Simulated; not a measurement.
# CH8OSSi2: molecular dynamics, part 2 of 2

Aim: follow the molecule's vibrations and see whether its bonds hold. The start is relaxed first. Runs: 120 steps of 4 fs at constant energy, with velocities drawn for 1500 K; 42 steps of 0.5 fs under a Nosé-Hoover thermostat at 2000 K. SMILES of the start: O[SiH2]C[SiH2]S.

UKS PBE-D4/STO-3G.

### 7 Positions and forces

Positions (Å) and forces (eV/Å):

```xyz
13
time_fs=2.5 T=1444 dE=0.7998
O    -2.623    1.386    1.043   -0.593   -2.989   -0.809
Si   -1.392    0.107    0.929   -2.104   -0.753    0.088
C    -0.050    0.391   -0.338   -1.824   -0.551   -1.419
Si    1.143   -1.010   -0.570   -1.479   -1.658   -1.415
S     2.585   -0.706   -2.096    0.958    1.180    0.534
H    -2.077    2.177    1.263    1.482    2.097    0.575
H    -0.700   -0.043    2.171    0.402    0.066    0.839
H    -2.150   -1.171    0.748    0.373    0.898   -0.114
H     0.389    1.279    0.112    0.702    0.916   -1.042
H    -0.568    0.491   -1.376    1.153    0.845    1.805
H     1.690   -1.485    0.601    1.310   -0.049    2.226
H     0.351   -2.267   -0.847    0.456    1.196   -0.503
H     3.266    0.337   -1.386   -0.835   -1.200   -0.765
13
time_fs=5.0 T=1038 dE=1.3739
O    -2.660    1.400    1.044    1.750   -0.378   -0.193
Si   -1.385    0.110    0.920   -2.549   -0.998    1.475
C    -0.035    0.359   -0.316   -1.021    0.823    0.639
Si    1.152   -1.005   -0.580   -0.411   -3.400    1.032
S     2.582   -0.700   -2.100    0.947    0.836    0.140
H    -2.068    2.269    1.226   -0.478   -1.006   -0.225
H    -0.654    0.033    2.165    0.144    0.204    0.491
H    -2.117   -1.202    0.891    0.290    1.012   -0.386
H     0.324    1.267    0.263    0.562   -0.139   -2.345
H    -0.520    0.409   -1.321    0.506    1.562    0.447
H     1.675   -1.710    0.583    0.778    1.144    0.642
H     0.327   -2.248   -0.794    0.208    1.180   -1.158
H     3.327    0.256   -1.367   -0.727   -0.839   -0.559
13
time_fs=8.0 T=736 dE=1.8069
O    -2.697    1.415    1.046    2.518   -0.160   -0.313
Si   -1.385    0.112    0.913   -1.868    0.371    3.376
C    -0.023    0.325   -0.284   -0.074    1.319    2.219
Si    1.161   -1.008   -0.589    1.261   -3.861    3.045
S     2.581   -0.692   -2.104   -0.424   -0.745   -1.355
H    -2.088    2.311    1.168   -0.865   -1.638   -0.258
H    -0.593    0.140    2.188   -0.580    0.179   -0.522
H    -2.060   -1.169    1.032   -0.309   -0.026   -0.580
H     0.295    1.248    0.268    0.943   -0.010   -1.899
H    -0.434    0.431   -1.245   -0.720    1.545   -2.026
H     1.715   -1.885    0.606   -0.030    2.304   -1.006
H     0.309   -2.143   -0.823   -0.557   -0.089   -1.513
H     3.355    0.106   -1.378    0.708    0.811    0.831
13
time_fs=10.5 T=989 dE=1.4440
O    -2.718    1.425    1.045    0.807   -3.450   -0.717
Si   -1.389    0.114    0.915   -1.688    1.937    3.768
C    -0.015    0.304   -0.248   -1.180    1.462   -2.355
Si    1.171   -1.020   -0.590    1.173   -3.174    2.396
S     2.579   -0.687   -2.110   -0.307   -0.435   -1.236
H    -2.151    2.254    1.104    1.124    1.398    0.062
H    -0.576    0.241    2.181   -0.738    0.011   -0.576
H    -2.029   -1.138    1.113   -0.633   -0.834   -0.543
H     0.331    1.236    0.150    1.408    1.155   -0.066
H    -0.396    0.544   -1.280    0.166    0.031    0.672
H     1.751   -1.889    0.570   -0.261    1.915   -0.905
H     0.264   -2.053   -0.943   -0.535   -0.621   -1.222
H     3.413    0.019   -1.344    0.664    0.604    0.722
13
time_fs=13.0 T=1137 dE=1.2315
O    -2.735    1.424    1.042    1.045   -2.994   -0.660
Si   -1.397    0.120    0.925   -2.050    2.183    3.176
C    -0.011    0.292   -0.222   -0.044    3.906   -4.041
Si    1.183   -1.039   -0.586   -1.149   -2.112   -0.768
S     2.578   -0.682   -2.118    1.165    0.779    0.214
H    -2.160    2.261    1.040    0.800    0.965   -0.035
H    -0.600    0.342    2.143   -0.382   -0.142    0.203
H    -2.033   -1.150    1.161   -0.275   -0.398   -0.577
H     0.444    1.276    0.023    0.449   -0.444    0.822
H    -0.354    0.660   -1.287    0.133   -1.452    1.584
H     1.775   -1.784    0.488    0.310    0.190    0.822
H     0.193   -1.994   -1.132    0.716    0.017   -0.103
H     3.503   -0.036   -1.274   -0.718   -0.497   -0.637
13
time_fs=16.0 T=890 dE=1.5891
O    -2.749    1.410    1.035    2.559    0.233   -0.846
Si   -1.412    0.134    0.945   -1.968    1.475    1.968
C    -0.006    0.302   -0.215    2.237    3.859   -1.779
Si    1.194   -1.067   -0.585   -3.301   -0.532   -3.824
S     2.578   -0.674   -2.127    1.540    0.939    0.809
H    -2.127    2.318    0.964   -1.192   -1.943    0.128
H    -0.656    0.453    2.119    0.144   -0.248    1.116
H    -2.055   -1.189    1.173    0.321    0.594   -0.596
H     0.608    1.285   -0.062   -0.867   -1.655    1.477
H    -0.301    0.693   -1.195   -0.966   -1.103   -0.981
H     1.836   -1.653    0.466    0.975   -1.226    2.337
H     0.166   -1.923   -1.361    1.526    0.165    1.217
H     3.558   -0.136   -1.237   -1.008   -0.557   -1.027
13
time_fs=18.5 T=1183 dE=1.1680
O    -2.752    1.397    1.026    1.364   -0.833   -0.827
Si   -1.429    0.148    0.967   -0.687    1.513    1.550
C     0.009    0.331   -0.221    1.917    0.732    0.438
Si    1.196   -1.092   -0.591   -1.543   -0.509   -1.509
S     2.582   -0.666   -2.133    0.337    0.265   -0.049
H    -2.160    2.263    0.907   -0.358   -0.534    0.088
H    -0.698    0.528    2.164    0.001   -0.519    0.672
H    -2.056   -1.190    1.144    0.345    0.638   -0.422
H     0.696    1.197   -0.042   -0.711   -0.172    1.273
H    -0.314    0.649   -1.169   -1.206   -0.026   -2.391
H     1.937   -1.609    0.579   -0.632   -0.219   -0.243
H     0.236   -1.857   -1.479    0.869   -0.508    1.378
H     3.545   -0.253   -1.267    0.305    0.173    0.041
13
time_fs=21.0 T=1050 dE=1.3621
O    -2.749    1.381    1.014   -0.795   -3.241   -0.361
Si   -1.447    0.166    0.993    1.067    1.971    1.374
C     0.032    0.364   -0.226   -1.309   -1.831   -1.731
Si    1.195   -1.118   -0.601    0.557    0.618    0.943
S     2.586   -0.657   -2.139   -0.681   -0.105   -0.790
H    -2.208    2.188    0.852    1.381    2.383   -0.392
H    -0.740    0.572    2.247   -0.293   -0.826   -0.201
H    -2.039   -1.156    1.091   -0.043   -0.078   -0.163
H     0.748    1.103    0.052    0.222    1.845    0.647
H    -0.387    0.597   -1.257    0.637    0.140    1.026
H     2.006   -1.583    0.684   -1.565    0.137   -1.856
H     0.354   -1.823   -1.521   -0.618   -1.584    0.540
H     3.550   -0.361   -1.294    1.440    0.571    0.965
```

On run 2: Against a set 2000 K the second half averages 1062 K with a spread of 99 K; 103 meV/atom has gone into potential energy, and a thermostat that acts over some 300 fs has not made it up in 21 fs. The conserved energy strays from its start by at most 0.75 meV/atom, 0.6 % of the mean kinetic energy, which is good for a step of 0.5 fs. No bond forms or breaks.

### 8 Outcome

This closing draws on all 2 parts.

| quantity | value |
| --- | --- |
| relaxation of the start | 7 moves, 0.779 eV lower |
| run 1: length | 15 steps of 4 fs, cut short |
| run 1: temperature, first and last step | 1500 and 2201725947 K |
| run 1: temperature, second half | mean 2201655129 K, from 2201644648 to 2201725947 K |
| run 1: potential energy, second half | +2532 meV/atom from this run's first step |
| run 1: largest change of the total energy | 240814848.14 meV/atom |
| run 1: bonds formed or broken | 7 |
| run 2: length | 42 steps of 0.5 fs |
| run 2: temperature, first and last step | 2000 and 1050 K |
| run 2: temperature, second half | mean 1062 K, from 890 to 1218 K |
| run 2: potential energy, second half | +103 meV/atom from this run's first step |
| run 2: largest change of the conserved energy | 0.75 meV/atom |
| run 2: bonds formed or broken | 0 |

What this shows: Mean temperatures of the second halves: none that means anything (unstable run), 1062 K. Bonds changed in run 1 (an artefact of the unstable or too long step). 21 fs on 13 atoms is far too short and small for converged averages. The nuclei move classically, without zero-point motion, which matters most for hydrogen. In so small a basis the energies are only a sketch.

Cost: 3 timed runs behind this (inputs of 13 atoms; 1 unconverged or failed) lasted 41 s to 8.7 min of wall time each, on one thread of Arm Neoverse V1. For example: PBE-D4/STO-3G relaxation, 41 s; PBE-D4/STO-3G dynamics, 3.1 min. Launch command: `dft run input.yaml --threads 1 --pin off --max-ram 2048MiB --backend cpu --events-out ev --progress --plain --runs-dir out`. Each time covers all that its run computed. The hosts were shared with other jobs. The program was a development build.
